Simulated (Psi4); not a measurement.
**TiO2 (titanium dioxide): PBE0/def2-TZVP (ints tolerance 1e-10, sweep point 5)**

Aim: the vertical ionisation energy of TiO2 (titanium dioxide) at PBE0/def2-TZVP (ints tolerance 1e-10, sweep point 5), from 2 runs. 

Program for the calculation: Psi4 1.11.

4 further runs of the same task are left out: 4 set aside as unsound or not needed.

### 1 The molecule

TiO2: 3 atoms, total charge 0, spin state singlet. As SMILES, `[O]=[Ti]=[O]`. The coordinates come from a PBE0-D4/def2-TZVP relaxation.

Bond lengths: O1–Ti2 1.628 Å, Ti2–O3 1.628 Å. Angles: O1–Ti2–O3 111.8°.

### 2 A single-point energy at PBE0/def2-TZVP (ints tolerance 1e-10, sweep point 5)

File calc.dat:

```
memory 1600 mb

molecule m {
  0 1
  O      0.921000     0.928800     0.444600
  Ti     0.135000    -0.492000     0.331600
  O     -1.056100    -0.436800    -0.776200
  units angstrom
  symmetry c1
}

set {
  basis                def2-TZVP
  puream               true
  scf_type             direct
  dft_radial_points    99
  dft_spherical_points 590
  ints_tolerance       1e-10
  maxiter              60
}

result, w = energy('pbe0', return_wfn=True)
```

On the command line:

```bash
$ psi4 calc.dat calc.out -n 1
```

calc.out:

```text
[...]
  Running in c1 symmetry.
[...]
  Nuclear repulsion =  127.009919010096411
[...]
  Multiplicity = 1
[...]
  Nalpha       = 19
  Nbeta        = 19
[...]
    Number of basis functions: 107
[...]
   @DF-RKS iter   1:  -998.93611132150704   -1.94860e-01   1.28158e-02 DIIS/ADIIS
[...]
   @RKS iter  12:  -999.65173648318876   -5.36295e-09   2.10456e-07 DIIS
[...]
    Orbital Energies [Eh]
    ---------------------
    Doubly Occupied:
       1A   -179.118243     2A    -19.987805     3A    -19.161624
       4A    -19.161607     5A    -16.670934     6A    -16.670435
       7A    -16.666301     8A     -2.414314     9A     -1.530114
      10A     -1.525675    11A     -1.515728    12A     -0.874585
      13A     -0.858752    14A     -0.353540    15A     -0.340151
      16A     -0.329837    17A     -0.312401    18A     -0.301084
      19A     -0.266009
[...]
  @RKS Final Energy:  -999.65173648318876
   => Energetics <=
    Nuclear Repulsion Energy =            127.0099190100964108
    One-Electron Energy =               -1625.6945652802437507
    Two-Electron Energy =                 543.6151639605409400
    DFT Exchange-Correlation Energy =     -44.5822541735823350
    Empirical Dispersion Energy =           0.0000000000000000
    VV10 Nonlocal Energy =                  0.0000000000000000
    Total Energy =                       -999.6517364831887562
[...]
 Multipole Moments:
 ------------------------------------------------------------------------------------
     Multipole            Electronic (a.u.)      Nuclear  (a.u.)        Total (a.u.)
 ------------------------------------------------------------------------------------
 L = 1.  Multiply by 2.5417464519 to convert [e a0] to [Debye]
 Dipole X            :          2.1506884           -0.7262448            1.4244436
 Dipole Y            :         -3.4326090            1.1590460           -2.2735630
 Dipole Z            :         -0.0000000            0.0000000           -0.0000000
 Magnitude           :                                                    2.6829328
[...]
```

It took 8.1 s on 1 thread of Intel Xeon 6975P-C (Granite Rapids), shared host; peak memory 0.69 GiB.

### 3 The doublet cation, same level

File o2ti.inp:

```
memory 1600 mb

molecule {
  1 2
  O      0.921000     0.928800     0.444600
  Ti     0.135000    -0.492000     0.331600
  O     -1.056100    -0.436800    -0.776200
  units angstrom
  symmetry c1
}

set basis def2-TZVP
set reference uks
set puream true
set scf_type direct
set dft_radial_points 99
set dft_spherical_points 590
set ints_tolerance 1e-10
set maxiter 150

energy('pbe0')
print_variables()
```

On the command line:

```bash
$ psi4 -i o2ti.inp -o o2ti.out -n 1
```

o2ti.out:

```text
[...]
  Running in c1 symmetry.
[...]
  Nuclear repulsion =  127.009919010096411
[...]
  Multiplicity = 2
[...]
  Nalpha       = 19
  Nbeta        = 18
[...]
    Number of basis functions: 107
[...]
   @DF-UKS iter   1:  -998.89649818408645   -1.55247e-01   9.20381e-03 DIIS/ADIIS
[...]
   @UKS iter  15:  -999.29714335691131   -5.21061e-09   5.28376e-07 DIIS
[...]
   @S^2 Observed:                8.217315048E-01
[...]
    Orbital Energies [Eh]
    ---------------------
    Alpha Occupied:
       1A   -179.428553     2A    -20.297804     3A    -19.516893
       4A    -19.516864     5A    -16.981617     6A    -16.980292
       7A    -16.976473     8A     -2.715155     9A     -1.834600
      10A     -1.822236    11A     -1.813974    12A     -1.222876
      13A     -1.206148    14A     -0.708281    15A     -0.658683
      16A     -0.648027    17A     -0.639994    18A     -0.631332
      19A     -0.623041
    Alpha Virtual:
      20A     -0.345020    21A     -0.337274    22A     -0.316580
      23A     -0.293212    24A     -0.243025    25A     -0.204348
[...]
  @UKS Final Energy:  -999.29714335691131
   => Energetics <=
    Nuclear Repulsion Energy =            127.0099190100964108
    One-Electron Energy =               -1613.7391107326052406
    Two-Electron Energy =                 531.7472995638862585
    DFT Exchange-Correlation Energy =     -44.3152511982887418
    Empirical Dispersion Energy =           0.0000000000000000
    VV10 Nonlocal Energy =                  0.0000000000000000
    Total Energy =                       -999.2971433569113060
[...]
 Multipole Moments:
 ------------------------------------------------------------------------------------
     Multipole            Electronic (a.u.)      Nuclear  (a.u.)        Total (a.u.)
 ------------------------------------------------------------------------------------
 L = 1.  Multiply by 2.5417464519 to convert [e a0] to [Debye]
 Dipole X            :          1.8186999           -0.7262448            1.0924551
 Dipole Y            :         -2.9021412            1.1590460           -1.7430953
 Dipole Z            :         -0.0000000            0.0000000           -0.0000000
 Magnitude           :                                                    2.0571435
[...]
```

Run time: 12 s. Hardware: 1 thread of Intel Xeon 6975P-C (Granite Rapids), shared host; peak memory 0.69 GiB.

### 4 Outcome

Level: PBE0/def2-TZVP (ints tolerance 1e-10, sweep point 5).

| quantity | value |
| --- | --- |
| singlet TiO2: total energy | -999.65174 Eh |
| singlet TiO2: dipole moment | 6.82 D |
| singlet TiO2: HOMO energy | -7.24 eV |
| singlet TiO2: LUMO energy | -2.74 eV |
| singlet TiO2: HOMO–LUMO gap | 4.49 eV |
| doublet cation: total energy | -999.29714 Eh |
| doublet cation: HOMO energy (highest over α and β) | -16.35 eV |
| doublet cation: LUMO energy (lowest over α and β) | -12.07 eV |
| doublet cation: ⟨S²⟩ | 0.822 |
| vertical ionisation energy (to the doublet cation) | 9.649 eV |

**Reading.** The vertical ionisation energy comes to 9.65 eV (931 kJ/mol). The negative HOMO energy of the first species, 7.24 eV, lies 2.41 eV below that difference.
